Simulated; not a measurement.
# Yb6Be: what a guessed cell relaxes into, part 2 of 2

Aim: relax a trial structure of Yb6Be and see where it ends.

DFT PBE, scalar-relativistic, plane waves, PAW.

## Step 4: Another rough relaxation

The last step of the unfinished run is taken as the new start.

The input, input.yaml:

```yaml
crystal:
  lattice:
    - [9.2785832793, 0.0, 0.0]
    - [0.0, 9.2785832793, 0.0]
    - [0.0, 0.0, 9.2785832793]
  atoms:
    - { symbol: Yb, position: [0.2139810439, 0.5, 0.5] }
    - { symbol: Yb, position: [0.5, 0.2139810439, 0.5] }
    - { symbol: Yb, position: [0.7860189561, 0.5, 0.5] }
    - { symbol: Yb, position: [0.5, 0.7860189561, 0.5] }
    - { symbol: Yb, position: [0.5, 0.5, 0.2139810439] }
    - { symbol: Yb, position: [0.5, 0.5, 0.7860189561] }
    - { symbol: Be, position: [0.0, 0.0, 0.0] }
basis:
  ecutwfc: 420
kpoints:
  mp_grid: { grid: [2, 2, 2] }
hamiltonian:
  xc: pbe
scf:
  occupations: { method: gaussian, width: 0.1 }
  lower_state_search: "off"
output:
  forces: true
  stress: true
  eigenvalues: true
relax:
  adjacent_minimum: "off"
  f_tol: 0.04
  max_steps: 70
  cell: { stress_tol: 0.4 }
```

Command:

```console
$ dft run input.yaml --threads 1 --pin off --max-ram 2048MiB --backend cpu --events-out ev --progress --plain --runs-dir out
```

Standard output, shortened:

```text
Warning: RAYON_NUM_THREADS=1 ignored (pool sized by the plan → 1); use --threads N
[...]
Pseudopotentials: kind: paw
Pseudopotential: Yb, paw, valence charge 24, recommended cutoff 420 eV (normal), Yb.paw
Pseudopotential: Be, paw, valence charge 2, recommended cutoff 420 eV (normal), Be.paw
Functional definition: PBE
[...]
Crystal: 7 atoms, lattice volume = 798.813 Å³
Basis set: ecut = 420 eV, 15515 PW (Γ), exchange–correlation on 128×128×128 points (8 copies of the dense FFT grid, shifted against one another)
Bands: 88, of which v1, the nominal top of the filled ones, is band 73 counted from 1 (72 counted from 0)
Symmetry: 48 space group operations
Space group: Pm-3m (ITA 221), of the structure as read, at distance tolerance 9.3e-5 Å
k-points: 4 of 8
[...]
SCF iter   1: F=—  HF=-82852.960746 eV  |F-HF|=—  |Δ(HF+E_count)|=         —  Δρ=5.66e-3  dr2=3.43e-1  ethr=1.77e-3  ⟨swp⟩=9.5  Hψ=1832  notcnv=0
[...]
  atom   7  Be    -0.00000000    -0.00000000    -0.00000000
[...]
--- Stress (GPa, compression-positive) ---
       -0.140101       0.000000       0.000000
        0.000000      -0.140101       0.000000
        0.000000       0.000000      -0.140101
  P = ⅓ Tr σ = -0.1401 GPa (-1.401 kbar)
--- Band table (eV) ---
[...]
--- Relaxed structure (1 steps of the walk, 1 accepted, 1 SCFs on fresh bases) ---
  F+E_penalty+E_count = -82852.82965935 eV   max|allowed force component| = 8.903e-3 eV/Å   (the final SCF, on the basis selected at the relaxed cell)
  cell:  # Å, volume = 798.8128 Å³
    - [9.2785832793, 0.0, 0.0]
    - [0.0, 9.2785832793, 0.0]
    - [0.0, 0.0, 9.2785832793]
  atoms:
    - { symbol: Yb, position: [0.21398104390000003, 0.5, 0.5] }
    - { symbol: Yb, position: [0.5, 0.21398104390000003, 0.5] }
    - { symbol: Yb, position: [0.7860189561, 0.5, 0.5] }
    - { symbol: Yb, position: [0.5, 0.7860189561, 0.5] }
    - { symbol: Yb, position: [0.5, 0.5, 0.21398104390000003] }
    - { symbol: Yb, position: [0.5, 0.5, 0.7860189561] }
    - { symbol: Be, position: [0.0, 0.0, 0.0] }
```

Run time: 35 s. Hardware: 1 thread of Arm Neoverse V2, shared host; peak memory 0.88 GiB.

The steps of the relaxation:

```
step  E - E(step 1) (eV/cell)  largest force component (eV/Å)  pressure (GPa)  volume (Å³)
   1                   0.0000                          0.0089           -0.14       798.81
   2                   0.0000                          0.0089           -0.14       798.81
```

Step 1 is the start. Step 2 repeats the geometry before it on a plane-wave basis chosen anew for that cell, so its energy need not be comparable with the rows above.

|  | before | after | change |
| --- | --- | --- | --- |
| a (Å) | 9.279 | 9.279 | 0.0 % |
| b (Å) | 9.279 | 9.279 | 0.0 % |
| c (Å) | 9.279 | 9.279 | 0.0 % |
| volume (Å³/atom) | 114.12 | 114.12 | 0.0 % |
| shortest distance (Å) | 3.753 | 3.753 | 0.0 % |
| space group (0.01 Å) | Pm-3m | Pm-3m | same |

The run keeps the 48 symmetry operations of the start, so it could not have lowered the symmetry.

## Step 5: Spin check on a coarse mesh

The input, input.yaml:

```yaml
crystal:
  lattice:
    - [9.2785832793, 0.0, 0.0]
    - [0.0, 9.2785832793, 0.0]
    - [0.0, 0.0, 9.2785832793]
  atoms:
    - { symbol: Yb, position: [0.2139810439, 0.5, 0.5], spin: 1.0 }
    - { symbol: Yb, position: [0.5, 0.2139810439, 0.5], spin: 1.0 }
    - { symbol: Yb, position: [0.7860189561, 0.5, 0.5], spin: 1.0 }
    - { symbol: Yb, position: [0.5, 0.7860189561, 0.5], spin: 1.0 }
    - { symbol: Yb, position: [0.5, 0.5, 0.2139810439], spin: 1.0 }
    - { symbol: Yb, position: [0.5, 0.5, 0.7860189561], spin: 1.0 }
    - { symbol: Be, position: [0.0, 0.0, 0.0] }
basis:
  ecutwfc: 420
kpoints:
  mp_grid: { grid: [2, 2, 2] }
hamiltonian:
  xc: pbe
scf:
  occupations: { method: gaussian, width: 0.1 }
  lower_state_search: "off"
output:
  forces: true
  stress: true
  eigenvalues: true
  populations: true
magnetization:
  spin_polarized: true
```

Command:

```console
$ dft run input.yaml --threads 1 --pin off --max-ram 2048MiB --backend cpu --events-out ev --progress --plain --runs-dir out
```

Standard output, shortened:

```text
[...]
SCF converged after 21 iterations
Magnetization: 0.8282 μB (73.4141 up, 72.5859 down)
Absolute magnetization: 0.8720 μB (∫|ρ↑−ρ↓|, with the PAW one-centre terms)
Spin contamination: 0.0260 ħ² per cell (⟨S²⟩ above its minimum at these occupations)
[...]
Free energy (F): -82852.835349 eV
[...]
E sigma→0 (E₀):  -82852.815249 eV
Entropy (-TS):   -0.040200 eV (-5.743 meV/atom)
Fermi energy:    1.405131 eV
[...]
--- Forces (eV/Å), atoms counted from 1 ---
  atom   1  Yb     0.01914693     0.00000000    -0.00000000
  atom   2  Yb     0.00000000     0.01914693    -0.00000000
  atom   3  Yb    -0.01914693    -0.00000000     0.00000000
  atom   4  Yb     0.00000000    -0.01914693    -0.00000000
  atom   5  Yb     0.00000000    -0.00000000     0.01914693
  atom   6  Yb     0.00000000    -0.00000000    -0.01914693
  atom   7  Be    -0.00000000     0.00000000    -0.00000000
[...]
--- Stress (GPa, compression-positive) ---
       -0.129977       0.000000       0.000000
        0.000000      -0.129977       0.000000
        0.000000       0.000000      -0.129977
  P = ⅓ Tr σ = -0.1300 GPa (-1.300 kbar)
--- Band table (eV; the first three rows and the last of 8) ---
[...]
--- Löwdin populations: 7 sites ---
  site symbol       q [e]    m [muB]
     0     Yb     23.9245     0.1257
     1     Yb     23.9245     0.1257
     2     Yb     23.9245     0.1257
     3     Yb     23.9245     0.1257
     4     Yb     23.9245     0.1257
     5     Yb     23.9245     0.1257
     6     Be      1.9374     0.0008
  spilling = 0.003530 (of n_electrons = 146.000000)
```

Run time: 66 s. Hardware: 1 thread of Arm Neoverse V2, shared host; peak memory 1.3 GiB.

Per atom:

| atom | moment in the atom's sphere (μB) | Löwdin electrons |
| --- | --- | --- |
| Yb1 | 0.05 | 23.92 |
| Yb2 | 0.05 | 23.92 |
| Yb3 | 0.05 | 23.92 |
| Yb4 | 0.05 | 23.92 |
| Yb5 | 0.05 | 23.92 |
| Yb6 | 0.05 | 23.92 |
| Be7 | 0.02 | 1.94 |

The Löwdin counts miss 0.52 of the 146 electrons, which the atomic orbitals do not span, so they are no charges.

The same cell is solved with trial moments on Yb. The largest site moment that stays is 0.05 μB and the cell's total 0.83 μB. The workflow keeps spin only above 0.25 μB on a site, so the next run goes without spin, although a moment survived, so a magnetic state may lie a little lower.

## Step 6: Final relaxation

The end of the coarse run is made exact in the group found at a tolerance of 0.06 Å and reduced to its primitive cell.

The input, input.yaml:

```yaml
crystal:
  lattice:
    - [9.2785832793, 0.0, 0.0]
    - [0.0, 9.2785832793, 0.0]
    - [0.0, 0.0, 9.2785832793]
  atoms:
    - { symbol: Yb, position: [0.2139810439, 0.5, 0.5] }
    - { symbol: Yb, position: [0.5, 0.2139810439, 0.5] }
    - { symbol: Yb, position: [0.7860189561, 0.5, 0.5] }
    - { symbol: Yb, position: [0.5, 0.7860189561, 0.5] }
    - { symbol: Yb, position: [0.5, 0.5, 0.2139810439] }
    - { symbol: Yb, position: [0.5, 0.5, 0.7860189561] }
    - { symbol: Be, position: [0.0, 0.0, 0.0] }
basis:
  ecutwfc: 420
kpoints:
  mp_grid: { grid: [4, 4, 4] }
hamiltonian:
  xc: pbe
scf:
  occupations: { method: gaussian, width: 0.1 }
output:
  forces: true
  stress: true
  eigenvalues: true
  write_density: true
  write_potential: true
  elf: true
  volumetric_format: npy
relax:
  adjacent_minimum: "off"
  f_tol: 0.01
  max_steps: 80
  cell: { stress_tol: 0.05 }
```

Command:

```console
$ dft run input.yaml --threads 1 --pin off --max-ram 2048MiB --backend cpu --events-out ev --progress --plain --runs-dir out
```

Standard output, shortened:

```text
Warning: RAYON_NUM_THREADS=1 ignored (pool sized by the plan → 1); use --threads N
[...]
[... 4 set-up lines as earlier in the session ...]
[...]
Crystal: 7 atoms, lattice volume = 798.813 Å³
Basis set: ecut = 420 eV, 15515 PW (Γ), exchange–correlation on 128×128×128 points (8 copies of the dense FFT grid, shifted against one another)
Bands: 88, of which v1, the nominal top of the filled ones, is band 73 counted from 1 (72 counted from 0)
[... 2 set-up lines as earlier in the session ...]
k-points: 10 of 64
[...]
SCF iter   1: F=—  HF=-82852.777818 eV  |F-HF|=—  |Δ(HF+E_count)|=         —  Δρ=5.44e-3  dr2=3.11e-1  ethr=1.77e-3  ⟨swp⟩=9.3  Hψ=4277  notcnv=0
[...]
WARN: The input density's exchange-correlation potential varies sharply where the density is thin. Do not read a vacuum level from v_tot or v_xc, or from such a field of the output density. On a cell that repeats whose density bears no net charge and no dipole along the vacuum's axis use [...]
  atom   5  Yb    -0.00000000     0.00000000    -0.00172840
  atom   6  Yb    -0.00000000     0.00000000     0.00172840
  atom   7  Be     0.00000000     0.00000000     0.00000000
[...]
--- Stress (GPa, compression-positive) ---
        0.018228       0.000000      -0.000000
       -0.000000       0.018228       0.000000
        0.000000       0.000000       0.018228
  P = ⅓ Tr σ = 0.0182 GPa (0.182 kbar)
--- Band table (eV; the first three rows and the last of 10) ---
[...]
--- Relaxed structure (1 steps of the walk, 1 accepted, 1 SCFs on fresh bases) ---
  F+E_penalty+E_count = -82852.66176995 eV   max|allowed force component| = 1.728e-3 eV/Å   (the final SCF, on the basis selected at the relaxed cell)
  cell:  # Å, volume = 798.8128 Å³
    - [9.2785832793, 0.0, 0.0]
    - [0.0, 9.2785832793, 0.0]
    - [0.0, 0.0, 9.2785832793]
  atoms:
    - { symbol: Yb, position: [0.21398104390000003, 0.5, 0.5] }
    - { symbol: Yb, position: [0.5, 0.21398104390000003, 0.5] }
    - { symbol: Yb, position: [0.7860189561, 0.5, 0.5] }
    - { symbol: Yb, position: [0.5, 0.7860189561, 0.5] }
    - { symbol: Yb, position: [0.5, 0.5, 0.21398104390000003] }
    - { symbol: Yb, position: [0.5, 0.5, 0.7860189561] }
    - { symbol: Be, position: [0.0, 0.0, 0.0] }
```

It took 1.9 min on 1 thread of Arm Neoverse V2, shared host; peak memory 1 GiB.

Relaxation path:

```csv
step,energy from step 1 (eV/cell),largest force component (eV/Å),pressure (GPa),volume (Å³)
1,0.0000,0.0018,0.02,798.81
2,0.0000,0.0017,0.02,798.81
```

Step 1 is the start. Step 2 repeats the geometry before it on a plane-wave basis chosen anew for that cell, so its energy need not be comparable with the rows above.

|  | before | after | change |
| --- | --- | --- | --- |
| a (Å) | 9.279 | 9.279 | 0.0 % |
| b (Å) | 9.279 | 9.279 | 0.0 % |
| c (Å) | 9.279 | 9.279 | 0.0 % |
| volume (Å³/atom) | 114.12 | 114.12 | 0.0 % |
| shortest distance (Å) | 3.753 | 3.753 | 0.0 % |
| space group (0.01 Å) | Pm-3m | Pm-3m | same |

The run keeps the 48 symmetry operations of the start, so it could not have lowered the symmetry.

Density in a lattice plane of the grid's cell (edges 9.28 and 9.28 Å, at 0.500 of the third edge), which holds Yb.

Values in e/Å³, 12 rows by 12 columns:
```
 0.00  0.00  0.00  0.01  0.03  0.09  0.21  0.09  0.03  0.01  0.00  0.00
 0.00  0.00  0.01  0.01  0.05  1.23 14.08  1.23  0.05  0.01  0.01  0.00
 0.01  0.01  0.01  0.03  0.07  1.61 20.70  1.61  0.07  0.03  0.01  0.01
 0.02  0.03  0.05  0.07  0.08  0.14  0.37  0.14  0.08  0.07  0.05  0.03
 0.05  0.09  1.23  1.61  0.14  0.08  0.07  0.08  0.14  1.61  1.23  0.09
 0.07  0.21 14.08 20.70  0.37  0.07  0.06  0.07  0.37 20.70 14.08  0.21
 0.05  0.09  1.23  1.61  0.14  0.08  0.07  0.08  0.14  1.61  1.23  0.09
 0.02  0.03  0.05  0.07  0.08  0.14  0.37  0.14  0.08  0.07  0.05  0.03
 0.01  0.01  0.01  0.03  0.07  1.61 20.70  1.61  0.07  0.03  0.01  0.01
 0.00  0.00  0.01  0.01  0.05  1.23 14.08  1.23  0.05  0.01  0.01  0.00
 0.00  0.00  0.00  0.01  0.03  0.09  0.21  0.09  0.03  0.01  0.00  0.00
 0.00  0.00  0.00  0.01  0.02  0.05  0.07  0.05  0.02  0.01  0.00  0.00
```
Columns run along the first of these edges and rows up along the second, over one cell in 12 and 12 even steps from the bottom left corner. Atoms in the plane (fractional): Yb at (0.21, 0.50), Yb at (0.79, 0.50), Yb at (0.50, 0.21), Yb at (0.50, 0.79).

ELF in the same plane.

Ten even steps from ' ' (0.00) to '@' (0.80):
```
            ::--++==--::::::--==++--::          
          ..::--::....::--::....::--::..        
        ..::--::....++%%@@%%++....::--::..      
      ..::====--..::##@@%%@@##::..--====::..    
::::::::--++**++..::**@@@@@@**::..++**++--::::::
====--::::--==++--..::**##**::..--++==--::::--==
##++::........::----..........----::........::++
%%==....==++==::..--==------==--..::==++==....==
%%--..++@@@@@@**..::==++++++==::..**@@@@@@++..--
%%::..##@@%%@@%%::..==++++++==..::%%@@%%@@##..::
%%--..++@@@@@@**..::==++++++==::..**@@@@@@++..--
%%==....==++==::..--==------==--..::==++==....==
##++::........::----..........----::........::++
====--::::--==++--..::**##**::..--++==--::::--==
::::::::--++**++..::**@@@@@@**::..++**++--::::::
      ..::====--..::##@@%%@@##::..--====::..    
        ..::--::....++%%@@%%++....::--::..      
          ..::--::....::--::....::--::..        
            ::--++==--::::::--==++--::          
            ::==**%%%%%%%%%%%%%%**==::          
```
Columns run along the first of these edges and rows up along the second, over one cell in 24 and 20 even steps from the bottom left corner. Atoms in the plane (fractional): Yb at (0.21, 0.50), Yb at (0.79, 0.50), Yb at (0.50, 0.21), Yb at (0.50, 0.79).

Both are smooth fields of the valence electrons: close to the nuclei they are not physical.

Outside the cores ELF peaks at 1.00 beside Be, off the lines to its neighbours, 1.2 Å from Be; 1.00 in the shell around Be, 0.8 Å from Be; 0.68 between the atoms, 2.1 Å from Yb.

## Step 7: Changing settings: basis.precision f64, dispersion d3bj, scf.algorithm density_mixing, eigensolver.kind davidson

Edit input.yaml of step 6 so:

```diff
@@ -15,2 +15,3 @@
   ecutwfc: 420
+  precision: f64
 kpoints:
@@ -19,16 +20,10 @@
   xc: pbe
+  dispersion: d3bj
 scf:
   occupations: { method: gaussian, width: 0.1 }
+  algorithm: density_mixing
+  eigensolver: { kind: davidson }
 output:
   forces: true
+  eigenvalues: true
   stress: true
-  eigenvalues: true
-  write_density: true
-  write_potential: true
-  elf: true
-  volumetric_format: npy
-relax:
-  adjacent_minimum: "off"
-  f_tol: 0.01
-  max_steps: 80
-  cell: { stress_tol: 0.05 }
```

Command:

```console
$ dft run input.yaml --threads 1 --pin off --max-ram 2048MiB --backend cpu --events-out ev --progress --plain --runs-dir out
```

Standard output, shortened:

```text
Warning: RAYON_NUM_THREADS=1 ignored (pool sized by the plan → 1); use --threads N
[...]
[... 4 set-up lines as earlier in the session ...]
[...]
Crystal: 7 atoms, lattice volume = 798.813 Å³
Basis set: ecut = 420 eV, 15515 PW (Γ), exchange–correlation on 128×128×128 points (8 copies of the dense FFT grid, shifted against one another)
Bands: 88, of which v1, the nominal top of the filled ones, is band 73 counted from 1 (72 counted from 0)
[... 2 set-up lines as earlier in the session ...]
k-points: 10 of 64
[...]
SCF iter   1: F=—  HF=-82853.344632 eV  |F-HF|=—  |Δ(HF+E_count)|=         —  Δρ=5.62e-3  dr2=3.14e-1  ethr=1.77e-3  ⟨swp⟩=14.4  Hψ=4169  notcnv=3
[...]
SCF iter  17: F=-82853.228501 eV  HF=-82853.228501 eV  |F-HF|=3.22e-8  |Δ(HF+E_count)|=   3.92e-8  Δρ=2.32e-6  dr2=4.25e-8  ethr=1.52e-10  ⟨swp⟩=3.1  Hψ=1670  notcnv=0
[...]
SCF converged after 17 iterations
Free energy (F): -82853.228501 eV
[...]
E sigma→0 (E₀):  -82853.208625 eV
Entropy (-TS):   -0.039751 eV (-5.679 meV/atom)
Fermi energy:    1.348988 eV
[...]
--- Forces (eV/Å), atoms counted from 1 ---
  atom   1  Yb    -0.00158308     0.00000000     0.00000000
  atom   2  Yb    -0.00000000    -0.00158308     0.00000000
  atom   3  Yb     0.00158308    -0.00000000     0.00000000
  atom   4  Yb     0.00000000     0.00158308    -0.00000000
  atom   5  Yb     0.00000000    -0.00000000    -0.00158308
  atom   6  Yb     0.00000000     0.00000000     0.00158308
  atom   7  Be    -0.00000000     0.00000000    -0.00000000
[...]
--- Stress (GPa, compression-positive) ---
       -0.088646       0.000000       0.000000
        0.000000      -0.088646       0.000000
        0.000000       0.000000      -0.088646
  P = ⅓ Tr σ = -0.0886 GPa (-0.886 kbar)
--- Band table (eV; the first three rows and the last of 10) ---
[...]
```

Wall time 1.8 min (1 thread of Arm Neoverse V2, shared host); peak memory 1 GiB.

| run | ending | energy change | pressure (GPa) | gap (eV) | force (eV/Å) | cycles | time |
| --- | --- | --- | --- | --- | --- | --- | --- |
| step 6 | converged | 0 | 0.0 | 0.00 | 0.00 | - | 1.9 min |
| variant | converged | -81.0 meV/atom (offset of the dispersion model) | -0.1 | 0.00 | 0.00 | 17 | 1.8 min |

Changing the arithmetic precision, dispersion term and solver moves the energy by -81.0 meV/atom. The dispersion term adds attraction between atoms and pulls the pressure down.

## Step 8: Outcome

What follows sums up all 2 parts. Changes of volume or cell count from the first structure of part 1.

| quantity | value |
| --- | --- |
| symmetry at the end (tolerance 0.05 Å) | space group Pm-3m (No. 221) |
| conventional cell | a = 9.279 Å, b = 9.279 Å, c = 9.279 Å, α = 90.00°, β = 90.00°, γ = 90.00° |
| volume | 114.12 Å³/atom |
| energy over the elements | +1.47 eV/atom |
| gap on the mesh | none (metal) |

In words: The space group Pm-3m (No. 221) is kept, and the volume per atom grows by 478.3 % from the first guess. With a positive formation energy it can't be a ground state. No finished test with a distortion of lower symmetry is shown, so the end may be a saddle point. Spin-orbit coupling is left out for Yb. Where forces pass 15 eV/Å atoms stand far too close, the PAW spheres overlap strongly and those numbers are rough. Where the f shell of Ce or Yb is open, it has no Hubbard U here, which places its levels poorly. Other magnetic orders were not searched.
